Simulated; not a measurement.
# FeSi (Pm-3m): seeking the equilibrium cell, part 2 of 2

Aim: the volume at which the pressure of FeSi (Pm-3m) vanishes.

DFT PBE, scalar-relativistic, plane waves, PAW. The steps go on from the part before.

## (4) Volume adjusted, run 3

Contents of input.yaml:

```yaml
crystal:
  lattice:
    - [2.7711763952, 0.0, 0.0]
    - [0.0, 2.7711763952, 0.0]
    - [0.0, 0.0, 2.7711763952]
  atoms:
    - { symbol: Fe, position: [0.5, 0.5, 0.5], spin: -0.1 }
    - { symbol: Si, position: [0.0, 0.0, 0.0] }
basis:
  ecutwfc: 300
  ecutrho_ratio: 4
kpoints:
  mp_grid: { grid: [6, 6, 6] }
hamiltonian:
  xc: pbe
scf:
  occupations: { method: gaussian, width: 0.05 }
output:
  forces: true
  stress: true
  eigenvalues: true
  populations: true
magnetization:
  spin_polarized: true
```

The run is started by

```console
dft run input.yaml --threads 1 --pin off --max-ram 2560MiB --backend cpu --events-out ev --progress --plain --runs-dir out
```

The log of the run:

```text
Warning: basis.ecutwfc = 300 eV is below the records' recommended 420 eV, and the density's cutoff is lower with it unless basis.ecutrho_ratio is high enough to keep the records' density cutoff: compare with a run at a higher cutoff
Warning: basis.ecutrho_ratio = 4 (ecutrho = 1200 eV) is below the records' recommended 1680 eV
Warning: RAYON_NUM_THREADS=1 ignored (pool sized by the plan → 1); use --threads N
Engine: dft, x86_64-unknown-linux-gnu
Pseudopotentials: kind: paw
Pseudopotential: Fe, paw, valence charge 16, recommended cutoff 420 eV (normal), Fe.paw
Pseudopotential: Si, paw, valence charge 4, recommended cutoff 420 eV (normal), Si.paw
Functional definition: PBE
  parameter kappa = 0.804
  parameter beta = 0.06672455060314922
  exchange = pbe_x(kappa = kappa, mu = beta*pi^2/3)
  correlation = pbe_c(beta = beta)
Crystal: 2 atoms, lattice volume = 21.281 Å³
Basis set: ecut = 300 eV, 251 PW (Γ), exchange–correlation on 32×32×32 points (8 copies of the dense FFT grid, shifted against one another)
Bands: 15, of which v1, the nominal top of the filled ones, is band 10 counted from 1 (9 counted from 0)
Symmetry: 48 space group operations
Space group: Pm-3m (ITA 221), of the structure as read, at distance tolerance 2.8e-5 Å
Magnetic group: BNS 221.92 (UNI 1594), of the structure as read, at distance tolerance 2.8e-5 Å
k-points: 20 of 216
Non-local potential: Fe, projectors of the file, l = 0: 3, l = 1: 2, l = 2: 3, l = 3: 1
Non-local potential: Si, projectors of the file, l = 0: 2, l = 1: 2, l = 2: 2
PAW form: soft (Blöchl's): semilocal exchange-correlation on the pseudo side does not see the compensation charge
PAW one-centre angular grid: Fe, 590 points (default); XC on 64 Gauss nodes
PAW one-centre angular grid: Si, 110 points (default); XC on 64 Gauss nodes
Initial density: superposition of atomic densities (chi_scale 0.1, normalization cell)
Starting moments: Σ|m| = 0.1 μB on 1 of 2 sites
Initial wavefunctions: pseudopotential atomic-orbital guess
Functional: x = pbe(κ = 0.804, μ = 0.2195149727645171), c = pbe(β = 0.06672455060314922)
SCF iter   1: F=—  HF=-5116.184437 eV  |F-HF|=—  |Δ(HF+E_count)|=         —  Δρ=7.24e-2 (↑6.14e-2 ↓7.24e-2)  dr2=2.22e0  dr2_m=7.95e-3  M=-0.014 μB ∫|m|=0.024 μB  β_m=0.30  ethr=3.10e-3  ⟨swp⟩=4.2  Hψ=2791  notcnv=0
Mixer restart at iter 1: flushing history
preconditioner: auto → none  [metal: Δε(μ)=0.033 eV  Ē_g=9.300 eV  σ=0.050 eV  W_gap=0.33  n_scr=6 (ndim 8)  ℏωp=27.9 eV  f_vac=0.000  D(μ)=0.88/eV (n_scr^D=6)  sad-step TF]
SCF iter   2: F=—  HF=-5115.187687 eV  |F-HF|=—  |Δ(HF+E_count)|=   9.97e-1  Δρ=2.39e-2 (↑2.39e-2 ↓2.26e-2)  dr2=2.12e-1  dr2_m=6.46e-3  M=-0.004 μB ∫|m|=0.007 μB  β_m=0.31  ethr=3.10e-3  ⟨swp⟩=2.7  Hψ=1401  notcnv=0  defer=40
SCF iter   3: F=—  HF=-5115.756113 eV  |F-HF|=—  |Δ(HF+E_count)|=   5.68e-1  Δρ=1.89e-2 (↑1.89e-2 ↓1.55e-2)  dr2=1.60e-1  dr2_m=2.60e-3  M=-0.009 μB ∫|m|=0.011 μB  β_m=0.62  ethr=1.06e-3  ⟨swp⟩=2.0  Hψ=862  notcnv=0  defer=40
SCF iter   4: F=—  HF=-5116.690631 eV  |F-HF|=—  |Δ(HF+E_count)|=   9.35e-1  Δρ=1.47e-2 (↑2.73e-3 ↓1.47e-2)  dr2=5.24e-2  dr2_m=9.93e-3  M=-0.074 μB ∫|m|=0.110 μB  β_m=0.83  ethr=8.01e-4  ⟨swp⟩=2.7  Hψ=1122  notcnv=0  defer=37
SCF iter   5: F=—  HF=-5116.753646 eV  |F-HF|=—  |Δ(HF+E_count)|=   6.30e-2  Δρ=7.00e-3 (↑6.06e-3 ↓7.00e-3)  dr2=3.23e-2  dr2_m=6.49e-5  M=-0.074 μB ∫|m|=0.112 μB  β_m=0.91  ethr=2.62e-4  ⟨swp⟩=2.2  Hψ=1038  notcnv=0  defer=28
SCF iter   6: F=—  HF=-5116.763994 eV  |F-HF|=—  |Δ(HF+E_count)|=   1.03e-2  Δρ=3.56e-3 (↑4.04e-4 ↓3.56e-3)  dr2=2.09e-3  dr2_m=6.46e-4  M=-0.074 μB ∫|m|=0.119 μB  β_m=0.88  ethr=1.61e-4  ⟨swp⟩=2.3  Hψ=1027  notcnv=0  defer=28
SCF iter   7: F=—  HF=-5116.763979 eV  |F-HF|=—  |Δ(HF+E_count)|=   1.52e-5  Δρ=6.54e-4 (↑6.54e-4 ↓6.00e-4)  dr2=7.22e-6  dr2_m=7.46e-5  M=-0.074 μB ∫|m|=0.116 μB  β_m=0.85  ethr=1.04e-5  ⟨swp⟩=1.8  Hψ=923  notcnv=0  defer=27
SCF iter   8: F=—  HF=-5116.763959 eV  |F-HF|=—  |Δ(HF+E_count)|=   2.00e-5  Δρ=2.85e-4 (↑2.85e-4 ↓1.18e-4)  dr2=5.22e-6  dr2_m=7.72e-6  M=-0.074 μB ∫|m|=0.115 μB  β_m=0.93  ethr=3.61e-8  ⟨swp⟩=2.4  Hψ=898  notcnv=0  defer=27
SCF iter   9: F=—  HF=-5116.763958 eV  |F-HF|=—  |Δ(HF+E_count)|=   1.21e-6  Δρ=8.91e-5 (↑8.91e-5 ↓1.75e-5)  dr2=2.14e-6  dr2_m=2.76e-7  M=-0.074 μB ∫|m|=0.114 μB  β_m=0.96  ethr=2.61e-8  ⟨swp⟩=1.6  Hψ=650  notcnv=0  defer=27
SCF iter  10: F=—  HF=-5116.763958 eV  |F-HF|=—  |Δ(HF+E_count)|=   8.24e-8  Δρ=1.00e-5 (↑7.41e-6 ↓1.00e-5)  dr2=5.90e-8  dr2_m=3.98e-10  M=-0.074 μB ∫|m|=0.114 μB  β_m=0.98  ethr=1.07e-8  ⟨swp⟩=2.1  Hψ=778  notcnv=0  defer=27
SCF iter  11: F=—  HF=-5116.763958 eV  |F-HF|=—  |Δ(HF+E_count)|=   3.19e-9  Δρ=5.72e-7 (↑3.45e-7 ↓5.72e-7)  dr2=1.44e-10  dr2_m=4.60e-12  M=-0.074 μB ∫|m|=0.114 μB  β_m=0.99  ethr=2.95e-10  ⟨swp⟩=2.0  Hψ=749  notcnv=0  defer=27
SCF iter  12: F=-5116.763958 eV  HF=-5116.763958 eV  |F-HF|=3.82e-11  |Δ(HF+E_count)|=  1.46e-11  Δρ=2.72e-7 (↑2.72e-7 ↓1.74e-7)  dr2=4.06e-11  dr2_m=4.82e-13  M=-0.074 μB ∫|m|=0.114 μB  ethr=1.00e-12  ⟨swp⟩=4.3  Hψ=1978  notcnv=0
SCF 1 converged in 12 iterations: F = -5116.763958 eV  dr2 = 4.06e-11
SCF converged after 12 iterations
Magnetization: -0.0740 μB (9.9630 up, 10.0370 down)
Absolute magnetization: 0.1137 μB (∫|ρ↑−ρ↓|, with the PAW one-centre terms)
Spin contamination: 0.0005 ħ² per cell (⟨S²⟩ above its minimum at these occupations)
Per-site moments (μB) at R_I (Å): [(-0.09296485126163623, 0.9899625271020315), (0.00775184208278383, 0.9899625271020315)]
Free energy (F): -5116.763958 eV
Harris-Foulkes:  -5116.763958 eV  (|F-HF|=3.82e-11)
Internal energy: -5116.763278 eV  (E = F + TS)
E sigma→0 (E₀):  -5116.763618 eV
Entropy (-TS):   -0.000680 eV (-0.340 meV/atom)
Fermi energy:    18.013970 eV
--- Per-component energies (eV) ---
  E_band       = -184.711642
  E_kinetic    = 404.992556
  E_local      = -2552.717947  (includes V_loc(G=0)·N_el)
  E_nonlocal   = 248.149454
  E_hartree    = 1117.780134
  E_xc         = -177.270570
  E_vxc        = -204.284711  (∫ρ·V_xc dr)
  E_paw        = -1885.930989  (= ΣΔE_a)
  E_vpaw       = -316.414755  (= ΣTr[D̂ρ^β])
  E_aug_tail   = 0.003066  (compensation charges beyond the density's cutoff)
  E_ewald      = -2271.768982
  E_smearing   = -0.000680  (= −TS)
  E_closure    = 0.000000  (closes the sum)
  Σ components = -5116.763958   (vs F -5116.763958, Δ=0.00e0)
--- Forces (eV/Å), atoms counted from 1 ---
  atom   1  Fe     0.00000000     0.00000000    -0.00000000
  atom   2  Si    -0.00000000    -0.00000000    -0.00000000
  max |Σ_I F_I| component: 6.07e-29 eV/Å
--- Stress (GPa, compression-positive) ---
       -0.165551       0.000000       0.000000
        0.000000      -0.165551      -0.000000
        0.000000      -0.000000      -0.165551
  P = ⅓ Tr σ = -0.1656 GPa (-1.656 kbar)
--- Band table (eV; the first three rows and the last of 40) ---
  k-point 0 ↑: bands = ["-69.1453", "-35.1915", "-35.1915", "-35.1915", "3.8182", "14.3650", "14.3650", "17.1937", "17.1937", "17.1937", "21.2180", "21.2180", "21.2180", "26.0185", "26.0185"]
  k-point 1 ↑: bands = ["-69.1431", "-35.2136", "-35.1885", "-35.1885", "4.3604", "13.8743", "14.5713", "16.6952", "16.6952", "17.2415", "19.2983", "22.1751", "22.1751", "25.7085", "27.8704"]
  k-point 2 ↑: bands = ["-69.1386", "-35.2574", "-35.1805", "-35.1805", "5.9177", "11.6476", "15.0459", "16.0072", "16.0072", "17.3448", "18.3533", "24.3061", "24.3061", "24.9921", "29.4343"]
  k-point 19 ↓: bands = ["-69.2358", "-35.3796", "-35.3796", "-35.3796", "12.0733", "12.0733", "12.0733", "16.4192", "17.9770", "17.9770", "19.6602", "19.6602", "19.6602", "22.2861", "22.2861"]
--- Löwdin populations: 2 sites ---
  site symbol       q [e]    m [muB]
     0     Fe     15.8483    -0.0930
     1     Si      3.8983     0.0139
  spilling = 0.012667 (of n_electrons = 20.000000)
```

It took 1.8 s on 1 thread of Intel Xeon Platinum 8259CL at 2.50GHz (Skylake/Cascade Lake), shared host; peak memory 0.35 GiB.

In short: volume 10.641 Å³/atom, pressure -0.17 GPa, a metal on this mesh, moments in the atoms' spheres Fe -0.09 μB.

## (5) A new volume, run 4

Changes to input.yaml since step 4:

```diff
@@ -2,5 +2,5 @@
   lattice:
-    - [2.7711763952, 0.0, 0.0]
-    - [0.0, 2.7711763952, 0.0]
-    - [0.0, 0.0, 2.7711763952]
+    - [2.7705110863, 0.0, 0.0]
+    - [0.0, 2.7705110863, 0.0]
+    - [0.0, 0.0, 2.7705110863]
   atoms:
```

The run is started by

```console
dft run input.yaml --threads 1 --pin off --max-ram 2560MiB --backend cpu --events-out ev --progress --plain --runs-dir out
```

The log of the run:

```text
Warning: basis.ecutwfc = 300 eV is below the records' recommended 420 eV, and the density's cutoff is lower with it unless basis.ecutrho_ratio is high enough to keep the records' density cutoff: compare with a run at a higher cutoff
Warning: basis.ecutrho_ratio = 4 (ecutrho = 1200 eV) is below the records' recommended 1680 eV
Warning: RAYON_NUM_THREADS=1 ignored (pool sized by the plan → 1); use --threads N
[... 9 set-up lines as earlier in the session ...]
Crystal: 2 atoms, lattice volume = 21.266 Å³
Basis set: ecut = 300 eV, 251 PW (Γ), exchange–correlation on 32×32×32 points (8 copies of the dense FFT grid, shifted against one another)
Bands: 15, of which v1, the nominal top of the filled ones, is band 10 counted from 1 (9 counted from 0)
[... 2 set-up lines as earlier in the session ...]
Magnetic group: BNS 221.92 (UNI 1594), of the structure as read, at distance tolerance 2.8e-5 Å
k-points: 20 of 216
[... 6 set-up lines as earlier in the session ...]
Starting moments: Σ|m| = 0.1 μB on 1 of 2 sites
[... 2 set-up lines as earlier in the session ...]
SCF iter   1: F=—  HF=-5116.186878 eV  |F-HF|=—  |Δ(HF+E_count)|=         —  Δρ=7.25e-2 (↑6.15e-2 ↓7.25e-2)  dr2=2.23e0  dr2_m=7.97e-3  M=-0.014 μB ∫|m|=0.024 μB  β_m=0.30  ethr=3.10e-3  ⟨swp⟩=4.2  Hψ=2791  notcnv=0
Mixer restart at iter 1: flushing history
preconditioner: auto → none  [metal: Δε(μ)=0.033 eV  Ē_g=9.306 eV  σ=0.050 eV  W_gap=0.33  n_scr=6 (ndim 8)  ℏωp=27.9 eV  f_vac=0.000  D(μ)=0.87/eV (n_scr^D=6)  sad-step TF]
SCF iter   2: F=—  HF=-5115.187755 eV  |F-HF|=—  |Δ(HF+E_count)|=   9.99e-1  Δρ=2.39e-2 (↑2.39e-2 ↓2.26e-2)  dr2=2.12e-1  dr2_m=6.46e-3  M=-0.004 μB ∫|m|=0.007 μB  β_m=0.31  ethr=3.10e-3  ⟨swp⟩=2.7  Hψ=1401  notcnv=0  defer=40
SCF iter   3: F=—  HF=-5115.757995 eV  |F-HF|=—  |Δ(HF+E_count)|=   5.70e-1  Δρ=1.89e-2 (↑1.89e-2 ↓1.55e-2)  dr2=1.60e-1  dr2_m=2.59e-3  M=-0.009 μB ∫|m|=0.011 μB  β_m=0.62  ethr=1.06e-3  ⟨swp⟩=2.0  Hψ=862  notcnv=0  defer=40
SCF iter   4: F=—  HF=-5116.690811 eV  |F-HF|=—  |Δ(HF+E_count)|=   9.33e-1  Δρ=1.35e-2 (↑3.22e-3 ↓1.35e-2)  dr2=5.25e-2  dr2_m=6.67e-3  M=-0.069 μB ∫|m|=0.091 μB  β_m=0.83  ethr=7.99e-4  ⟨swp⟩=2.7  Hψ=1123  notcnv=0  defer=37
SCF iter   5: F=—  HF=-5116.759514 eV  |F-HF|=—  |Δ(HF+E_count)|=   6.87e-2  Δρ=5.84e-3 (↑5.02e-3 ↓5.84e-3)  dr2=2.23e-2  dr2_m=4.78e-5  M=-0.074 μB ∫|m|=0.110 μB  β_m=0.90  ethr=2.63e-4  ⟨swp⟩=2.2  Hψ=1044  notcnv=0  defer=28
SCF iter   6: F=—  HF=-5116.766742 eV  |F-HF|=—  |Δ(HF+E_count)|=   7.23e-3  Δρ=3.17e-3 (↑5.78e-4 ↓3.17e-3)  dr2=2.20e-3  dr2_m=3.77e-4  M=-0.074 μB ∫|m|=0.117 μB  β_m=0.87  ethr=1.12e-4  ⟨swp⟩=2.3  Hψ=1057  notcnv=0  defer=28
SCF iter   7: F=—  HF=-5116.766764 eV  |F-HF|=—  |Δ(HF+E_count)|=   2.22e-5  Δρ=3.79e-4 (↑3.79e-4 ↓2.51e-4)  dr2=1.36e-5  dr2_m=1.66e-5  M=-0.074 μB ∫|m|=0.114 μB  β_m=0.89  ethr=1.10e-5  ⟨swp⟩=1.9  Hψ=897  notcnv=0  defer=27
SCF iter   8: F=—  HF=-5116.766745 eV  |F-HF|=—  |Δ(HF+E_count)|=   1.90e-5  Δρ=9.51e-5 (↑4.22e-5 ↓9.51e-5)  dr2=9.85e-7  dr2_m=8.49e-7  M=-0.074 μB ∫|m|=0.114 μB  β_m=0.85  ethr=6.80e-8  ⟨swp⟩=2.0  Hψ=836  notcnv=0  defer=27
SCF iter   9: F=—  HF=-5116.766746 eV  |F-HF|=—  |Δ(HF+E_count)|=   4.89e-7  Δρ=2.68e-5 (↑8.42e-6 ↓2.68e-5)  dr2=7.58e-8  dr2_m=5.74e-8  M=-0.074 μB ∫|m|=0.114 μB  β_m=0.92  ethr=4.92e-9  ⟨swp⟩=2.1  Hψ=783  notcnv=0  defer=27
SCF iter  10: F=—  HF=-5116.766746 eV  |F-HF|=—  |Δ(HF+E_count)|=   1.35e-8  Δρ=2.55e-6 (↑1.83e-6 ↓2.55e-6)  dr2=8.89e-11  dr2_m=9.14e-10  M=-0.074 μB ∫|m|=0.114 μB  β_m=0.96  ethr=3.79e-10  ⟨swp⟩=2.1  Hψ=757  notcnv=0  defer=27
SCF iter  11: F=—  HF=-5116.766746 eV  |F-HF|=—  |Δ(HF+E_count)|=  6.00e-11  Δρ=2.61e-7 (↑1.60e-7 ↓2.61e-7)  dr2=2.96e-11  dr2_m=7.13e-13  M=-0.074 μB ∫|m|=0.114 μB  β_m=0.98  ethr=1.00e-12  ⟨swp⟩=2.3  Hψ=943  notcnv=0  defer=27
SCF iter  12: F=-5116.766746 eV  HF=-5116.766746 eV  |F-HF|=2.73e-12  |Δ(HF+E_count)|=    0.00e0  Δρ=1.06e-8 (↑1.06e-8 ↓7.94e-9)  dr2=3.15e-15  dr2_m=1.65e-14  M=-0.074 μB ∫|m|=0.114 μB  ethr=1.00e-12  ⟨swp⟩=4.3  Hψ=1797  notcnv=0
SCF 1 converged in 12 iterations: F = -5116.766746 eV  dr2 = 3.15e-15
SCF converged after 12 iterations
Magnetization: -0.0740 μB (9.9630 up, 10.0370 down)
Absolute magnetization: 0.1136 μB (∫|ρ↑−ρ↓|, with the PAW one-centre terms)
Spin contamination: 0.0005 ħ² per cell (⟨S²⟩ above its minimum at these occupations)
Per-site moments (μB) at R_I (Å): [(-0.09294603333645103, 0.9897248551584164), (0.007744289788267476, 0.9897248551584164)]
Free energy (F): -5116.766746 eV
Harris-Foulkes:  -5116.766746 eV  (|F-HF|=2.73e-12)
Internal energy: -5116.766066 eV  (E = F + TS)
E sigma→0 (E₀):  -5116.766406 eV
Entropy (-TS):   -0.000679 eV (-0.340 meV/atom)
Fermi energy:    18.029315 eV
--- Per-component energies (eV) ---
  E_band       = -184.450002
  E_kinetic    = 405.034378
  E_local      = -2551.889581  (includes V_loc(G=0)·N_el)
  E_nonlocal   = 248.118171
  E_hartree    = 1117.476419
  E_xc         = -177.287942
  E_vxc        = -204.307950  (∫ρ·V_xc dr)
  E_paw        = -1885.906048  (= ΣΔE_a)
  E_vpaw       = -316.360920  (= ΣTr[D̂ρ^β])
  E_aug_tail   = 0.003059  (compensation charges beyond the density's cutoff)
  E_ewald      = -2272.314523
  E_smearing   = -0.000679  (= −TS)
  E_closure    = -0.000000  (closes the sum)
  Σ components = -5116.766746   (vs F -5116.766746, Δ=0.00e0)
--- Forces (eV/Å), atoms counted from 1 ---
  atom   1  Fe     0.00000000    -0.00000000    -0.00000000
  atom   2  Si    -0.00000000    -0.00000000     0.00000000
  max |Σ_I F_I| component: 5.62e-29 eV/Å
--- Stress (GPa, compression-positive) ---
       -0.040275      -0.000000      -0.000000
       -0.000000      -0.040275       0.000000
       -0.000000       0.000000      -0.040275
  P = ⅓ Tr σ = -0.0403 GPa (-0.403 kbar)
--- Band table (eV; the first three rows and the last of 40) ---
  k-point 0 ↑: bands = ["-69.1307", "-35.1770", "-35.1770", "-35.1770", "3.8272", "14.3757", "14.3757", "17.2080", "17.2080", "17.2080", "21.2356", "21.2356", "21.2356", "26.0361", "26.0361"]
  k-point 1 ↑: bands = ["-69.1286", "-35.1993", "-35.1741", "-35.1741", "4.3697", "13.8853", "14.5822", "16.7090", "16.7090", "17.2559", "19.3150", "22.1933", "22.1933", "25.7254", "27.8900"]
  k-point 2 ↑: bands = ["-69.1241", "-35.2432", "-35.1660", "-35.1660", "5.9279", "11.6589", "15.0572", "16.0202", "16.0202", "17.3592", "18.3690", "24.3256", "24.3256", "25.0074", "29.4565"]
  k-point 19 ↓: bands = ["-69.2212", "-35.3653", "-35.3653", "-35.3653", "12.0836", "12.0836", "12.0836", "16.4390", "17.9924", "17.9924", "19.6747", "19.6747", "19.6747", "22.3052", "22.3052"]
--- Löwdin populations: 2 sites ---
  site symbol       q [e]    m [muB]
     0     Fe     15.8487    -0.0930
     1     Si      3.8979     0.0138
  spilling = 0.012673 (of n_electrons = 20.000000)
```

It took 2.3 s on 1 thread of Intel Xeon Platinum 8259CL at 2.50GHz (Skylake/Cascade Lake), shared host; peak memory 0.35 GiB.

Result: volume 10.633 Å³/atom, pressure -0.04 GPa, metallic, moments in the atoms' spheres Fe -0.09 μB.

## (6) The runs together

```csv
run,functional,volume (Å³/atom),pressure (GPa),energy from the first of its functional (meV/atom),k mesh
1,PBE,9.421,34.04,0.0,6×6×6
2,PBE,10.552,1.79,-111.9,6×6×6
3,PBE,10.641,-0.17,-115.7,6×6×6
4,PBE,10.633,-0.04,-117.1,6×6×6
```

## (7) Summary of results

This closing draws on all 2 parts. Changes of volume or cell count from the first structure of part 1.

```
              quantity                                                                      value
                volume                                                             10.633 Å³/atom
              pressure                                                                  -0.04 GPa
     conventional cell  a = 2.771 Å, b = 2.771 Å, c = 2.771 Å, α = 90.00°, β = 90.00°, γ = 90.00°
       gap on the mesh                                                               none (metal)
moments in the spheres                                                                Fe -0.09 μB
```

In words: The volume went from 9.42 to 10.63 Å³/atom (+12.9 %), where 0.04 GPa is left. Only the order of the starting moments is followed; others weren't tried in this session.

These runs use a low cutoff (300 eV) and a coarse mesh on purpose, to show what cheap settings give: their numbers aren't properties of the material.
